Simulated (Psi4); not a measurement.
# SiNH2F2 (SMILES [NH][SiH](F)F): UMP3/def2-SVPD

Aim: the energy change on altering one bond length of SiNH2F2 at UMP3/def2-SVPD, from 2 runs. 

The results are computed with Psi4 1.11.

3 further runs of the same task are left out: 3 set aside as unsound or not needed.

### 1 Starting point

SiNH2F2: 6 atoms, total charge 0, spin state doublet. As SMILES, `[NH][SiH](F)F`. Geometry: relaxed at PBE0-D4/def2-TZVP. This is one conformer, not always the lowest.

Bond lengths: N1–Si2 1.727 Å, Si2–F3 1.580 Å, Si2–F4 1.587 Å, N1–H5 1.021 Å, Si2–H6 1.473 Å. Angles: N1–Si2–F3 107.9°, N1–Si2–F4 114.0°, F3–Si2–F4 106.4°, N1–Si2–H6 109.2°, F3–Si2–H6 109.9°, F4–Si2–H6 109.3°, Si2–N1–H5 116.5°.

### 2 The energy at UMP3/def2-SVPD

File run.py:

```python
import psi4

psi4.set_memory(2200000000)
psi4.set_num_threads(1)
psi4.core.set_output_file('f2h2nsi.out', False)

m = psi4.geometry("""
0 2
N     -0.025400     1.001700    -0.903700
Si     0.188000    -0.244900     0.273000
F      1.578700    -0.941400    -0.004700
F     -0.908600    -1.390200     0.207400
H     -0.977800     1.156700    -1.236500
H      0.187200     0.354100     1.618300
symmetry c1
no_reorient
no_com
""")

options = {'reference': 'uhf', 'puream': True, 'e_convergence': 1e-09, 'd_convergence': 1e-08, 'scf_type': 'pk', 'num_frozen_docc': 8, 'maxiter': 100, 'mp_type': 'conv'}
psi4.set_options(options)

energy_value, wavefunction = psi4.energy('mp3/def2-SVPD', molecule=m, return_wfn=True)
print(f'mp3/def2-SVPD energy: {energy_value:.10f} Eh')
```

Run with:

```sh
$ python run.py
```

f2h2nsi.out:

```text
[...]
  Running in c1 symmetry.
[...]
  Nuclear repulsion =  175.745953143268281
[...]
  Multiplicity = 2
[...]
  Nalpha       = 21
  Nbeta        = 20
[...]
    Number of basis functions: 106
[...]
   @UHF iter   1:  -543.10600824050266   -9.58313e-01   4.69490e-03 ADIIS/DIIS
[...]
   @UHF iter  19:  -543.24949916185665   -2.27374e-12   5.19710e-09 DIIS
[...]
   @S^2 Observed:                7.584252570E-01
[...]
    Orbital Energies [Eh]
    ---------------------
    Alpha Occupied:
       1A    -68.876417     2A    -26.312161     3A    -26.307819
       4A    -15.616378     5A     -6.230615     6A     -4.344090
       7A     -4.342777     8A     -4.341205     9A     -1.601732
      10A     -1.580121    11A     -1.171810    12A     -0.810373
      13A     -0.738626    14A     -0.719386    15A     -0.713960
      16A     -0.681326    17A     -0.664608    18A     -0.653812
      19A     -0.578246    20A     -0.527892    21A     -0.500463
    Alpha Virtual:
      22A      0.088082    23A      0.132084    24A      0.140617
      25A      0.158195    26A      0.183253    27A      0.186607
[...]
  @UHF Final Energy:  -543.24949916185665
   => Energetics <=
    Nuclear Repulsion Energy =            175.7459531432682809
    One-Electron Energy =               -1104.1423285472130829
    Two-Electron Energy =                 385.1468762420881831
    Total Energy =                       -543.2494991618566473
  UHF NO Occupations:
  HONO-2 :   19  A 1.9993477
  HONO-1 :   20  A 1.9972201
[...]
 Multipole Moments:
 ------------------------------------------------------------------------------------
     Multipole            Electronic (a.u.)      Nuclear  (a.u.)        Total (a.u.)
 ------------------------------------------------------------------------------------
 L = 1.  Multiply by 2.5417464519 to convert [e a0] to [Debye]
 Dipole X            :        -15.1989390           14.5404977           -0.6584413
 Dipole Y            :         30.4992086          -30.0283151            0.4708936
 Dipole Z            :          0.7120283           -0.5627604            0.1492679
 Magnitude           :                                                    0.8231444
[...]
	SCS-MP2 Total Energy (a.u.)        :  -543.85554380567089
	SOS-MP2 Total Energy (a.u.)        :  -543.84686181495601
[...]
	SOS-PI-MP2 Total Energy (a.u.)     :  -543.89281278827139
[...]
	MP2 Total Energy (a.u.)            :  -543.87290778710042
[...]
	SCS-MP3 Total Energy (a.u.)        :  -543.85934239869096
[...]
	MP3 Total Energy (a.u.)            :  -543.88810215918056
[...]
```

The script printed:

```text
mp3/def2-SVPD energy: -543.8881021592 Eh
```

Wall time 33 s (1 thread of Intel Xeon Platinum 8259CL at 2.50GHz (Skylake/Cascade Lake), shared host); peak memory 1 GiB.

### 3 The distorted shape at the same level

File job.inp:

```
memory 2.2 GB

molecule geom {
  0 2
  N
  Si 1 r2
  F 2 r3 1 a3
  F 2 r4 1 a4 3 d4
  H 1 r5 2 a5 4 d5
  H 2 r6 4 a6 1 d6

  r2 = 1.727476
  r3 = 2.0539
  a3 = 107.88634
  r4 = 1.586993
  a4 = 114.03339
  d4 = -117.98876
  r5 = 1.020709
  a5 = 116.54767
  d5 = 26.58009
  r6 = 1.472628
  a6 = 109.32546
  d6 = 122.53041
  symmetry c1
  no_reorient
  no_com
}

set basis def2-SVPD
set reference uhf
set puream true
set e_convergence 1e-09
set d_convergence 1e-08
set scf_type pk
set num_frozen_docc 8
set maxiter 100
set mp_type conv

energy_value, wavefunction = energy("mp3", return_wfn=True)
print_variables()
```

Run with:

```sh
$ psi4 job.inp job.out -n 1
```

job.out:

```text
[...]
  Running in c1 symmetry.
[...]
  Nuclear repulsion =  161.757788543330037
[...]
  Multiplicity = 2
[...]
  Nalpha       = 21
  Nbeta        = 20
[...]
    Number of basis functions: 106
[...]
   @UHF iter   1:  -543.00977650658479   -1.26681e+00   5.17080e-03 ADIIS/DIIS
[...]
   @UHF iter  21:  -543.17754585140358   -4.20641e-12   4.76161e-09 DIIS
[...]
   @S^2 Observed:                7.586442263E-01
[...]
    Orbital Energies [Eh]
    ---------------------
    Alpha Occupied:
       1A    -68.928674     2A    -26.340623     3A    -26.239453
       4A    -15.642844     5A     -6.276078     6A     -4.389311
       7A     -4.387206     8A     -4.386962     9A     -1.618126
      10A     -1.451625    11A     -1.196145    12A     -0.812478
      13A     -0.724796    14A     -0.719500    15A     -0.717196
      16A     -0.620533    17A     -0.597684    18A     -0.577888
      19A     -0.573711    20A     -0.544573    21A     -0.524502
    Alpha Virtual:
      22A      0.078084    23A      0.094283    24A      0.121254
      25A      0.138161    26A      0.175376    27A      0.188316
[...]
  @UHF Final Energy:  -543.17754585140358
   => Energetics <=
    Nuclear Repulsion Energy =            161.7577885433300366
    One-Electron Energy =               -1076.1399270670631267
    Two-Electron Energy =                 371.2045926723296247
    Total Energy =                       -543.1775458514034653
  UHF NO Occupations:
  HONO-2 :   19  A 1.9993561
  HONO-1 :   20  A 1.9971752
[...]
 Multipole Moments:
 ------------------------------------------------------------------------------------
     Multipole            Electronic (a.u.)      Nuclear  (a.u.)        Total (a.u.)
 ------------------------------------------------------------------------------------
 L = 1.  Multiply by 2.5417464519 to convert [e a0] to [Debye]
 Dipole X            :         -1.7234082            1.8490650            0.1256568
 Dipole Y            :         -0.8730662            2.5418644            1.6687982
 Dipole Z            :          2.1399203           -2.7930169           -0.6530966
 Magnitude           :                                                    1.7964443
[...]
	SCS-MP2 Total Energy (a.u.)        :  -543.79974979591054
	SOS-MP2 Total Energy (a.u.)        :  -543.79089875689067
[...]
	SOS-PI-MP2 Total Energy (a.u.)     :  -543.83807974962042
[...]
	MP2 Total Energy (a.u.)            :  -543.81745187395018
[...]
	SCS-MP3 Total Energy (a.u.)        :  -543.80211161084890
[...]
	MP3 Total Energy (a.u.)            :  -543.82689913370336
[...]
```

Wall time 33 s (1 thread of Intel Xeon Platinum 8259CL at 2.50GHz (Skylake/Cascade Lake), shared host); peak memory 1 GiB.

### 4 Outcome

At UMP3/def2-SVPD, 8 core orbitals frozen:

```
                                                                   quantity          value
                                                  first shape: total energy  -543.88810 Eh
    first shape: HOMO energy (Hartree–Fock orbitals) (highest over α and β)      -12.61 eV
     first shape: LUMO energy (Hartree–Fock orbitals) (lowest over α and β)        0.85 eV
                   first shape: correlation energy (8 core orbitals frozen)     -638.6 mEh
                             first shape: ⟨S²⟩ of the reference determinant          0.758
                                              distorted shape: total energy  -543.82690 Eh
distorted shape: HOMO energy (Hartree–Fock orbitals) (highest over α and β)      -13.24 eV
 distorted shape: LUMO energy (Hartree–Fock orbitals) (lowest over α and β)        0.16 eV
               distorted shape: correlation energy (8 core orbitals frozen)     -649.4 mEh
                         distorted shape: ⟨S²⟩ of the reference determinant          0.759
         energy change with the Si2–F3 bond stretched from 1.580 to 2.054 Å       1.665 eV
```

With the Si2–F3 bond stretched from 1.580 to 2.054 Å the energy rises by 1.67 eV (38 kcal/mol). The first shape isn't relaxed at this level, so the change isn't measured from a minimum.
